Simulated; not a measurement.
# C₂H₅GeNO, SMILES C=[N][GeH]1[CH2][O]1: harmonic frequencies at the relaxed geometry

Program: the Python package of the program (0.2.0).

The cells in order, each with its output:

```python
import warnings

import dft as az
import numpy as np
```

```python
warnings.simplefilter('ignore', az.DeckWarning)
```

```python
geometry_ang = [
    ('C', (-1.5489, 0.9432, -0.6975)),
    ('N', (-1.3863, -0.2795, -0.7374)),
    ('Ge', (-0.1346, -1.0641, 0.3342)),
    ('C', (1.5673, -0.0077, 0.6133)),
    ('O', (1.545, -0.8434, -0.4762)),
    ('H', (-2.353, 1.4342, -1.3584)),
    ('H', (-1.0116, 1.6412, -0.0399)),
    ('H', (-0.1923, -2.5799, 0.5425)),
    ('H', (1.4331, 1.0666, 0.3668)),
    ('H', (2.1643, -0.3616, 1.4556)),
]
c2h5geno = az.Crystal.molecule()
for symbol, xyz in geometry_ang:
    c2h5geno = c2h5geno.atom(symbol, xyz)
```

```python
calc = c2h5geno.calculation().basis(gaussian='def2-SVP').functional('PBE0').accuracy('medium')
symbols = [site.symbol for site in c2h5geno.cartesian_sites]
start = np.array([site.position_ang for site in c2h5geno.cartesian_sites], dtype=float)
r = calc.relax(force_tolerance=0.003).run(threads=1, backend='cpu').report
end = np.array(r['positions_ang'])
```

    

```python
print('final positions (A) and the move of each atom')
for symbol, xyz, old in zip(symbols, end, start):
    print(f'{symbol:2s} {xyz[0]:10.5f} {xyz[1]:10.5f} {xyz[2]:10.5f}   {np.linalg.norm(xyz - old):7.4f}')
```

    final positions (A) and the move of each atom
    C    -1.58078    0.87477   -0.83438    0.1563
    N    -1.62103   -0.13517   -0.07001    0.7220
    Ge   -0.04989   -1.01092    0.32773    0.1002
    C     1.52055   -0.05688    0.82321    0.2206
    O     1.39746   -0.30650   -0.56825    0.5644
    H    -2.51712    1.41460   -1.06685    0.3351
    H    -0.65882    1.27029   -1.30603    1.3657
    H    -0.17555   -2.52491    0.23420    0.3136
    H     1.41745    0.99611    1.13173    0.7683
    H     2.35073   -0.57239    1.33164    0.3075

```python
# frequencies need a stationary point, so they are taken at the relaxed geometry
minimum = az.Crystal.molecule()
for symbol, place in zip(symbols, end):
    minimum = minimum.atom(symbol, place.tolist())
vibrating = (
    minimum.calculation()
    .basis(gaussian='def2-SVP')
    .functional('PBE0')
    .accuracy('medium')
    .phonons(temperatures=(100, 500, 100))
)
vib = vibrating.run(threads=1, backend='cpu').report['vibrations']
sums = vib['harmonic_sums']
modes = [m['omega_inv_cm'] for m in sums['modes_at_gamma'] if m['rigid_motion'] == 'no']
for number, w in enumerate(modes, start=1):
    print(f'mode {number:2d} {w:9.1f} 1/cm {w / 8065.544 * 1000:8.2f} meV')
print('imaginary modes:', sum(w < 0 for w in modes), ' zero-point energy:', round(sums['zero_point_energy_ev'], 4), 'eV')
print('T (K)   F_vib (eV)   S_vib (meV/K)   C_vib (meV/K)')
for row in zip(sums['temperatures_k'], sums['vibrational_free_energy_ev'], vib['entropy_ev_per_k'], vib['heat_capacity_ev_per_k']):
    print(f'{row[0]:6.1f} {row[1]:11.4f} {1000 * row[2]:13.4f} {1000 * row[3]:15.4f}')
```

    mode  1     117.2 1/cm    14.53 meV
    mode  2     139.9 1/cm    17.35 meV
    mode  3     190.6 1/cm    23.63 meV
    mode  4     334.5 1/cm    41.47 meV
    mode  5     453.9 1/cm    56.27 meV
    mode  6     556.6 1/cm    69.01 meV
    mode  7     594.1 1/cm    73.66 meV
    mode  8     632.3 1/cm    78.39 meV
    mode  9     651.2 1/cm    80.74 meV
    mode 10     717.6 1/cm    88.97 meV
    mode 11     780.0 1/cm    96.70 meV
    mode 12    1055.2 1/cm   130.83 meV
    mode 13    1122.4 1/cm   139.16 meV
    mode 14    1128.4 1/cm   139.90 meV
    mode 15    1135.9 1/cm   140.83 meV
    mode 16    1210.1 1/cm   150.04 meV
    mode 17    1467.2 1/cm   181.91 meV
    mode 18    1487.9 1/cm   184.48 meV
    mode 19    1750.1 1/cm   216.98 meV
    mode 20    2228.0 1/cm   276.24 meV
    mode 21    3013.0 1/cm   373.56 meV
    mode 22    3062.4 1/cm   379.69 meV
    mode 23    3109.7 1/cm   385.55 meV
    mode 24    3152.6 1/cm   390.87 meV
    imaginary modes: 0  zero-point energy: 1.8654 eV
    T (K)   F_vib (eV)   S_vib (meV/K)   C_vib (meV/K)
     100.0      1.8617        0.1175          0.2050
     200.0      1.8394        0.3317          0.4449
     300.0      1.7950        0.5582          0.6844
     400.0      1.7278        0.7841          0.8898
     500.0      1.6384        1.0013          1.0570

```python
# all hydrogen replaced by deuterium
heavier = vibrating.phonons(masses={'H': 2.014102}).run(threads=1, backend='cpu').report['vibrations']['harmonic_sums']
print('deuterated (1/cm):', ' '.join(f'{m["omega_inv_cm"]:.0f}' for m in heavier['modes_at_gamma'] if m['rigid_motion'] == 'no'))
print('zero-point energy falls by', round(sums['zero_point_energy_ev'] - heavier['zero_point_energy_ev'], 4), 'eV')
```

    deuterated (1/cm): 104 128 169 305 361 428 526 548 573 581 605 868 898 910 968 984 1088 1134 1587 1702 2205 2219 2320 2350
    zero-point energy falls by 0.4048 eV

Reading the output:
- These settings explore the input space; basis and method may be short of convergence.
- The frequencies are harmonic and unscaled, in a modest basis. The result belongs to the one conformer reached from this start, and soft torsions count as harmonic oscillators.
- It ran for 8.6 min on 1 thread of Intel(R) Xeon(R) Platinum 8488C (Sapphire Rapids) (shared host), peak memory 0.36 GiB.

(Lines on the test bed's own set-up are left out of the output.)
